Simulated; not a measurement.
# W3C: from a guess to a relaxed structure, part 3 of 3

Where does this trial cell of W3C go when cell and atoms are let free?

DFT PBE, scalar-relativistic, plane waves, PAW. Earlier steps stand in the parts before.

**5. Relaxation on the finer mesh**

The end of the coarse run is made exact in the group found at a tolerance of 0.06 Å and reduced to its primitive cell.

Contents of input.yaml:

```yaml
crystal:
  lattice:
    - [0.0, 3.0525973615, 3.0525973615]
    - [3.0525973615, 0.0, 3.0525973615]
    - [3.0525973615, 3.0525973615, 0.0]
  atoms:
    - { symbol: W, position: [0.75, 0.75, 0.75] }
    - { symbol: W, position: [0.0, 0.0, 0.0] }
    - { symbol: W, position: [0.25, 0.25, 0.25] }
    - { symbol: C, position: [0.5, 0.5, 0.5] }
basis:
  ecutwfc: 420
kpoints:
  mp_grid: { grid: [14, 14, 14] }
hamiltonian:
  xc: pbe
scf:
  occupations: { method: gaussian, width: 0.1 }
output:
  forces: true
  stress: true
  eigenvalues: true
relax:
  adjacent_minimum: "off"
  f_tol: 0.01
  max_steps: 80
  cell: { stress_tol: 0.05 }
```

Command:

```bash
dft run input.yaml --threads 1 --pin off --max-ram 2560MiB --backend cpu --events-out ev --progress --plain --runs-dir out
```

The program printed:

```text
Warning: RAYON_NUM_THREADS=1 ignored (pool sized by the plan → 1); use --threads N
Engine: dft, x86_64-unknown-linux-gnu
Pseudopotentials: kind: paw
Pseudopotential: W, paw, valence charge 14, recommended cutoff 420 eV (normal), W.paw
Pseudopotential: C, paw, valence charge 4, recommended cutoff 420 eV (normal), C.paw
Functional definition: PBE
  parameter kappa = 0.804
  parameter beta = 0.06672455060314922
  exchange = pbe_x(kappa = kappa, mu = beta*pi^2/3)
  correlation = pbe_c(beta = beta)
Crystal: 4 atoms, lattice volume = 56.890 Å³
Basis set: ecut = 420 eV, 1139 PW (Γ), exchange–correlation on 60×60×60 points (8 copies of the dense FFT grid, shifted against one another)
Bands: 28, of which v1, the nominal top of the filled ones, is band 23 counted from 1 (22 counted from 0)
Symmetry: 48 space group operations
Space group: Fm-3m (ITA 225), of the structure as read, at distance tolerance 3.8e-5 Å
k-points: 104 of 2744
Non-local potential: W, projectors of the file, l = 0: 3, l = 1: 2, l = 2: 2, l = 3: 1
Non-local potential: C, projectors of the file, l = 0: 2, l = 1: 2, l = 2: 1
PAW form: soft (Blöchl's): semilocal exchange-correlation on the pseudo side does not see the compensation charge
PAW one-centre angular grid: W, 590 points (default); XC on 64 Gauss nodes
PAW one-centre angular grid: C, 110 points (default); XC on 64 Gauss nodes
Initial density: superposition of atomic densities (neutral atoms: chi_scale 0, normalization atom), corrected by the library's trained network
Initial wavefunctions: pseudopotential atomic-orbital guess
Functional: x = pbe(κ = 0.804, μ = 0.2195149727645171), c = pbe(β = 0.06672455060314922)
SCF iter   1: F=—  HF=-31399.585358 eV  |F-HF|=—  |Δ(HF+E_count)|=         —  Δρ=1.26e-2  dr2=2.13e-1  ethr=1.77e-3  ⟨swp⟩=4.6  Hψ=12112  notcnv=0
preconditioner: auto → Kerker (q_TF=auto, 2.633 Å⁻¹)  [metal: Δε(μ)=0.015 eV  Ē_g=5.444 eV  σ=0.100 eV  W_gap=0.09  n_scr=14 (ndim 8)  ℏωp=23.1 eV  f_vac=0.000  D(μ)=4.10/eV (n_scr^D=58)]
SCF iter   2: F=—  HF=-31399.550442 eV  |F-HF|=—  |Δ(HF+E_count)|=   3.49e-2  Δρ=2.89e-3  dr2=7.71e-3  ethr=4.64e-4  ⟨swp⟩=2.0  Hψ=3989  notcnv=0  defer=16
SCF iter   3: F=—  HF=-31399.549145 eV  |F-HF|=—  |Δ(HF+E_count)|=   1.30e-3  Δρ=1.69e-3  dr2=1.73e-3  ethr=1.68e-5  ⟨swp⟩=1.9  Hψ=3431  notcnv=0  defer=16
SCF iter   4: F=—  HF=-31399.548778 eV  |F-HF|=—  |Δ(HF+E_count)|=   3.67e-4  Δρ=2.53e-4  dr2=2.79e-5  ethr=3.76e-6  ⟨swp⟩=2.0  Hψ=3983  notcnv=0  defer=16
SCF iter   5: F=—  HF=-31399.548780 eV  |F-HF|=—  |Δ(HF+E_count)|=   2.13e-6  Δρ=4.50e-5  dr2=1.25e-6  ethr=6.06e-8  ⟨swp⟩=2.0  Hψ=3941  notcnv=0  defer=16
SCF iter   6: F=-31399.548780 eV  HF=-31399.548780 eV  |F-HF|=1.45e-8  |Δ(HF+E_count)|=   2.82e-8  Δρ=6.58e-6  dr2=2.66e-8  ethr=2.17e-10  ⟨swp⟩=7.3  Hψ=12442  notcnv=0
SCF 1 converged in 6 iterations: F = -31399.548780 eV  dr2 = 2.66e-8
relax step   1: F+E_penalty+E_count = -31399.54878036 eV  Δ(F+E_penalty+E_count) = +0.000e0 eV  max|allowed force component| = 1.966e-17 eV/Å  Δτ_max = 0.0000 Å  P = +0.194 GPa  Ω = 56.890 Å³  (6 SCF iters, dr2 threshold 1.00e-7 eV, accepted)
Crystal: 4 atoms, lattice volume = 57.014 Å³
Initial density: handed on by an earlier stage of this run
Initial wavefunctions: those handed on with the density
iter 1 solved again at ethr=5.53e-8 eV; its pass at ethr=3.10e-3 eV (dr2=2.54e-5 eV) is discarded
SCF iter   1: F=—  HF=-31399.548629 eV  |F-HF|=—  |Δ(HF+E_count)|=         —  Δρ=1.36e-4  dr2=1.87e-5  ethr=5.53e-8  ⟨swp⟩=2.0  Hψ=14888  notcnv=0
preconditioner: auto → Kerker (q_TF=auto, 2.632 Å⁻¹)  [metal: Δε(μ)=0.005 eV  Ē_g=5.415 eV  σ=0.100 eV  W_gap=0.03  n_scr=14 (ndim 8)  ℏωp=23.1 eV  f_vac=0.000  D(μ)=4.13/eV (n_scr^D=58)]
SCF iter   2: F=—  HF=-31399.548631 eV  |F-HF|=—  |Δ(HF+E_count)|=   1.83e-6  Δρ=7.18e-5  dr2=4.66e-6  ethr=4.08e-8  ⟨swp⟩=1.1  Hψ=2926  notcnv=0
SCF iter   3: F=—  HF=-31399.548630 eV  |F-HF|=—  |Δ(HF+E_count)|=   9.01e-7  Δρ=1.32e-5  dr2=1.44e-7  ethr=1.01e-8  ⟨swp⟩=2.0  Hψ=3534  notcnv=0
iter 4 did not close the SCF: its close was put off for the readings that it lacked (scf_convergence_deferred on its scf_iter line)
SCF iter   4: F=-31399.548630 eV  HF=-31399.548630 eV  |F-HF|=1.50e-9  |Δ(HF+E_count)|=   4.42e-8  Δρ=2.96e-6  dr2=3.82e-9  ethr=3.13e-10  ⟨swp⟩=2.0  Hψ=3663  notcnv=0
iter 5 did not close the SCF: its close was put off for the readings that it lacked (scf_convergence_deferred on its scf_iter line)
SCF iter   5: F=-31399.548630 eV  HF=-31399.548630 eV  |F-HF|=5.82e-11  |Δ(HF+E_count)|=  3.24e-10  Δρ=6.31e-7  dr2=1.66e-10  ethr=8.29e-12  ⟨swp⟩=2.1  Hψ=3894  notcnv=0
SCF iter   6: F=-31399.548630 eV  HF=-31399.548630 eV  |F-HF|=1.82e-11  |Δ(HF+E_count)|=  2.91e-11  Δρ=9.05e-8  dr2=4.26e-12  ethr=1.00e-12  ⟨swp⟩=1.4  Hψ=6483  notcnv=0
SCF 2 converged in 6 iterations: F = -31399.548630 eV  dr2 = 4.26e-12
relax step   2: F+E_penalty+E_count = -31399.54863034 eV  Δ(F+E_penalty+E_count) = +1.500e-4 eV  max|allowed force component| = 9.021e-17 eV/Å  Δτ_max = 0.0000 Å  P = -0.319 GPa  Ω = 57.014 Å³  energy of the carried Pulay correction = -1.016e-4 eV  (6 SCF iters, dr2 threshold 9.37e-8 eV, rejected (line search))
Crystal: 4 atoms, lattice volume = 56.937 Å³
iter 1 solved again at ethr=2.22e-8 eV; its pass at ethr=3.10e-3 eV (dr2=1.02e-5 eV) is discarded
SCF iter   1: F=—  HF=-31399.548768 eV  |F-HF|=—  |Δ(HF+E_count)|=         —  Δρ=8.71e-5  dr2=7.68e-6  ethr=2.22e-8  ⟨swp⟩=2.0  Hψ=14875  notcnv=0
preconditioner: auto → Kerker (q_TF=auto, 2.633 Å⁻¹)  [metal: Δε(μ)=0.004 eV  Ē_g=5.421 eV  σ=0.100 eV  W_gap=0.02  n_scr=14 (ndim 8)  ℏωp=23.1 eV  f_vac=0.000  D(μ)=4.14/eV (n_scr^D=58)]
SCF iter   2: F=—  HF=-31399.548771 eV  |F-HF|=—  |Δ(HF+E_count)|=   3.44e-6  Δρ=4.56e-5  dr2=1.89e-6  ethr=1.67e-8  ⟨swp⟩=1.1  Hψ=2928  notcnv=0
SCF iter   3: F=—  HF=-31399.548770 eV  |F-HF|=—  |Δ(HF+E_count)|=   1.07e-6  Δρ=8.38e-6  dr2=5.85e-8  ethr=4.11e-9  ⟨swp⟩=2.0  Hψ=3506  notcnv=0
SCF iter   4: F=—  HF=-31399.548770 eV  |F-HF|=—  |Δ(HF+E_count)|=   1.81e-8  Δρ=1.88e-6  dr2=1.50e-9  ethr=1.27e-10  ⟨swp⟩=2.0  Hψ=3627  notcnv=0
SCF iter   5: F=—  HF=-31399.548770 eV  |F-HF|=—  |Δ(HF+E_count)|=  6.18e-11  Δρ=3.92e-7  dr2=6.35e-11  ethr=3.25e-12  ⟨swp⟩=2.0  Hψ=3894  notcnv=0
SCF iter   6: F=-31399.548770 eV  HF=-31399.548770 eV  |F-HF|=1.46e-11  |Δ(HF+E_count)|=  1.82e-11  Δρ=5.49e-8  dr2=1.34e-12  ethr=1.00e-12  ⟨swp⟩=4.2  Hψ=9307  notcnv=0
SCF 3 converged in 6 iterations: F = -31399.548770 eV  dr2 = 1.34e-12
relax step   3: F+E_penalty+E_count = -31399.54877011 eV  Δ(F+E_penalty+E_count) = +1.025e-5 eV  max|allowed force component| = 7.980e-17 eV/Å  Δτ_max = 0.0000 Å  P = -0.000 GPa  Ω = 56.937 Å³  energy of the carried Pulay correction = -3.836e-5 eV  (6 SCF iters, accepted)
Initial wavefunctions: pseudopotential atomic-orbital guess (no wavefunctions were taken with the density)
iter 1 solved again at ethr=9.48e-9 eV; its pass at ethr=3.10e-3 eV (dr2=4.36e-6 eV) is discarded
SCF iter   1: F=—  HF=-31399.548803 eV  |F-HF|=—  |Δ(HF+E_count)|=         —  Δρ=2.50e-6  dr2=5.64e-10  ethr=9.48e-9  ⟨swp⟩=3.8  Hψ=21032  notcnv=0
preconditioner: auto → Kerker (q_TF=auto, 2.633 Å⁻¹)  [metal: Δε(μ)=0.004 eV  Ē_g=5.422 eV  σ=0.100 eV  W_gap=0.02  n_scr=14 (ndim 8)  ℏωp=23.1 eV  f_vac=0.000  D(μ)=4.14/eV (n_scr^D=58)]
SCF iter   2: F=—  HF=-31399.548807 eV  |F-HF|=—  |Δ(HF+E_count)|=   3.84e-6  Δρ=1.38e-6  dr2=1.85e-10  ethr=1.23e-12  ⟨swp⟩=3.1  Hψ=6254  notcnv=0
iter 3 did not close the SCF: its close was put off for the readings that it lacked (scf_convergence_deferred on its scf_iter line)
SCF iter   3: F=-31399.548807 eV  HF=-31399.548807 eV  |F-HF|=0.00e0  |Δ(HF+E_count)|=  1.82e-10  Δρ=1.61e-7  dr2=1.80e-11  ethr=1.00e-12  ⟨swp⟩=2.3  Hψ=4292  notcnv=0
iter 4 did not close the SCF: its close was put off for the readings that it lacked (scf_convergence_deferred on its scf_iter line)
SCF iter   4: F=-31399.548807 eV  HF=-31399.548807 eV  |F-HF|=3.64e-12  |Δ(HF+E_count)|=    0.00e0  Δρ=7.11e-8  dr2=2.67e-12  ethr=1.00e-12  ⟨swp⟩=1.0  Hψ=2912  notcnv=0
iter 5 did not close the SCF: its close was put off for the readings that it lacked (scf_convergence_deferred on its scf_iter line)
SCF iter   5: F=-31399.548807 eV  HF=-31399.548807 eV  |F-HF|=1.46e-11  |Δ(HF+E_count)|=  7.28e-12  Δρ=5.25e-9  dr2=1.32e-14  ethr=1.00e-12  ⟨swp⟩=1.0  Hψ=2912  notcnv=0
iter 6 did not close the SCF: its close was put off for the readings that it lacked (scf_convergence_deferred on its scf_iter line)
SCF iter   6: F=-31399.548807 eV  HF=-31399.548807 eV  |F-HF|=3.64e-12  |Δ(HF+E_count)|=  7.28e-12  Δρ=7.64e-10  dr2=2.55e-16  ethr=1.00e-12  ⟨swp⟩=1.0  Hψ=2912  notcnv=0
SCF iter   7: F=-31399.548807 eV  HF=-31399.548807 eV  |F-HF|=1.09e-11  |Δ(HF+E_count)|=  3.64e-12  Δρ=4.95e-10  dr2=2.09e-16  ethr=1.00e-12  ⟨swp⟩=1.0  Hψ=6241  notcnv=0
SCF 4 converged in 7 iterations: F = -31399.548807 eV  dr2 = 2.09e-16
relax step   4: F+E_penalty+E_count = -31399.54880683 eV  Δ(F+E_penalty+E_count) = -3.672e-5 eV  max|allowed force component| = 7.748e-17 eV/Å  Δτ_max = 0.0000 Å  P = +0.000 GPa  Ω = 56.937 Å³  stress off target by 3.76e-4 GPa  SCF on the basis re-selected at this cell (its energy is not comparable with the rows above)  (7 SCF iters)
basis re-selected at this cell: Δ(F+E_penalty+E_count) = -3.672e-5 eV, ΔP = +0.001 GPa vs the last step (what re-selecting the basis moved, of the pressure what is left beyond the Pulay correction that the steps carried, after the strain that the cell walked since its last selection, with what the two solves' SCF thresholds leave and, on support functions, any second-order correction that the steps lacked; it is no measure of the basis error at this ecutwfc). This SCF's stress stands 3.76e-4 GPa from its target on what of the cell is left free (relax.cell.stress_tol is 5.00e-2 GPa) and its largest allowed force component is 7.75e-17 eV/Å (relax.f_tol is 1.00e-2 eV/Å): within both
SCF converged after 7 iterations
Free energy (F): -31399.548807 eV
Harris-Foulkes:  -31399.548807 eV  (|F-HF|=1.09e-11)
Internal energy: -31399.528121 eV  (E = F + TS)
E sigma→0 (E₀):  -31399.538464 eV
Entropy (-TS):   -0.020686 eV (-5.171 meV/atom)
Fermi energy:    20.057568 eV
--- Per-component energies (eV) ---
  E_band       = -292.043841
  E_kinetic    = 1429.558024
  E_local      = -2128.114117  (includes V_loc(G=0)·N_el)
  E_nonlocal   = 33.409438
  E_hartree    = 762.668763
  E_xc         = -845.527197
  E_vxc        = -771.665169  (∫ρ·V_xc dr)
  E_paw        = -25786.095674  (= ΣΔE_a)
  E_vpaw       = -380.569395  (= ΣTr[D̂ρ^β])
  E_aug_tail   = -0.000149  (compensation charges beyond the density's cutoff)
  E_ewald      = -4865.427210
  E_smearing   = -0.020686  (= −TS)
  E_closure    = 0.000000  (closes the sum)
  Σ components = -31399.548807   (vs F -31399.548807, Δ=0.00e0)
--- Forces (eV/Å), atoms counted from 1 ---
  atom   1  W     -0.00000000     0.00000000     0.00000000
  atom   2  W     -0.00000000    -0.00000000     0.00000000
  atom   3  W      0.00000000     0.00000000    -0.00000000
  atom   4  C      0.00000000     0.00000000    -0.00000000
  max |Σ_I F_I| component: 5.09e-17 eV/Å
--- Stress (GPa, compression-positive) ---
        0.000376       0.000000       0.000000
        0.000000       0.000376      -0.000000
        0.000000      -0.000000       0.000376
  P = ⅓ Tr σ = 0.0004 GPa (0.004 kbar)
--- Band table (eV; the first three rows and the last of 104) ---
  k-point 0: bands = ["-53.9051", "-53.8055", "-53.5454", "-18.4171", "-18.4171", "-18.4171", "-18.2511", "-18.2511", "-18.2511", "-17.5378", "-17.5378", "-17.5378", "7.8210", "15.2043", "15.2043", "15.2225", "15.2225", "15.2225", "16.5933", "18.0306", "18.0306", "18.0306", "22.5837", "22.5837", "22.5837", "22.6805", "22.6805", "22.6805"]
  k-point 1: bands = ["-53.9029", "-53.8061", "-53.5471", "-18.4446", "-18.4314", "-18.4314", "-18.2384", "-18.2384", "-18.2127", "-17.5495", "-17.5359", "-17.5359", "7.8813", "14.8956", "14.9822", "14.9822", "15.5352", "15.5352", "17.0040", "18.0040", "18.0040", "18.0094", "21.7392", "22.1617", "22.1617", "22.9495", "22.9495", "23.2699"]
  k-point 2: bands = ["-53.8965", "-53.8077", "-53.5520", "-18.4874", "-18.4639", "-18.4639", "-18.2108", "-18.2108", "-18.1413", "-17.5808", "-17.5306", "-17.5306", "8.0531", "14.3845", "14.8451", "14.8451", "15.9316", "15.9316", "17.5267", "17.9366", "17.9366", "18.1220", "20.9512", "21.6534", "21.6534", "22.8887", "22.8887", "23.2696"]
  k-point 103: bands = ["-53.8295", "-53.8261", "-53.6023", "-18.7785", "-18.5666", "-18.4312", "-18.3001", "-17.9489", "-17.9393", "-17.6265", "-17.5544", "-17.4729", "9.2518", "14.0067", "14.2481", "15.6560", "15.9807", "17.2923", "17.4132", "17.4155", "18.6372", "18.9121", "19.0883", "21.0345", "21.2112", "21.3067", "21.3374", "21.3926"]
--- Relaxed structure (3 steps of the walk, 2 accepted, 1 SCFs on fresh bases) ---
  F+E_penalty+E_count = -31399.54880683 eV   max|allowed force component| = 7.748e-17 eV/Å   (the final SCF, on the basis selected at the relaxed cell)
  cell:  # Å, volume = 56.9368 Å³
    - [4.776911280839616e-35, 3.053428668177466, 3.053428668177466]
    - [3.053428668177466, 4.7769112808396154e-35, 3.053428668177466]
    - [3.053428668177466, 3.053428668177466, -3.821529024671693e-35]
  atoms:
    - { symbol: W, position: [0.75, 0.75, 0.75] }
    - { symbol: W, position: [8.286922719891641e-36, -7.496225013037049e-36, -2.361824319176057e-36] }
    - { symbol: W, position: [0.25, 0.25, 0.25] }
    - { symbol: C, position: [0.5, 0.5, 0.5] }
```

Run time: 63 s. Hardware: 1 thread of Intel Xeon at 2.50GHz (Skylake/Cascade Lake), shared host; peak memory 0.45 GiB.

The steps of the relaxation:

```csv
step,E - E(step 1) (eV/cell),largest force component (eV/Å),pressure (GPa),volume (Å³)
1,0.0000,0.0000,0.19,56.89
2,0.0001,0.0000,-0.32,57.01
3,0.0000,0.0000,0.00,56.94
4,0.0000,0.0000,0.00,56.94
```

Step 1 is the start. Step 4 repeats the geometry before it on a plane-wave basis chosen anew for that cell, so its energy need not be comparable with the rows above. Step 2 was tried and not accepted.

Lengths and angles in the start's conventional setting:

|  | before | after | change |
| --- | --- | --- | --- |
| a (Å) | 6.105 | 6.107 | 0.0 % |
| b (Å) | 6.105 | 6.107 | 0.0 % |
| c (Å) | 6.105 | 6.107 | 0.0 % |
| volume (Å³/atom) | 14.22 | 14.23 | +0.1 % |
| shortest distance (Å) | 2.644 | 2.644 | 0.0 % |
| space group (0.01 Å) | Fm-3m | Fm-3m | same |

Forces and stress were held to the start's 48 operations: a distortion of lower symmetry was not tested.

**6. Summary of results**

The summary covers parts 1 to 3. Changes of volume or cell count from the first structure of part 1.

| quantity | value |
| --- | --- |
| symmetry at the end (tolerance 0.05 Å) | space group Fm-3m (No. 225) |
| conventional cell | a = 6.107 Å, b = 6.107 Å, c = 6.107 Å, α = 90.00°, β = 90.00°, γ = 90.00° |
| volume | 14.23 Å³/atom |
| energy over the elements | +1.47 eV/atom |
| gap on the mesh | none (metal) |

In words: The space group Fm-3m (No. 225) is kept, and the volume per atom shrinks by 28.5 % from the first guess. With a positive formation energy it can't be a ground state. No finished test with a distortion of lower symmetry is shown, so the end may be a saddle point. The runs treat W without spin-orbit coupling.
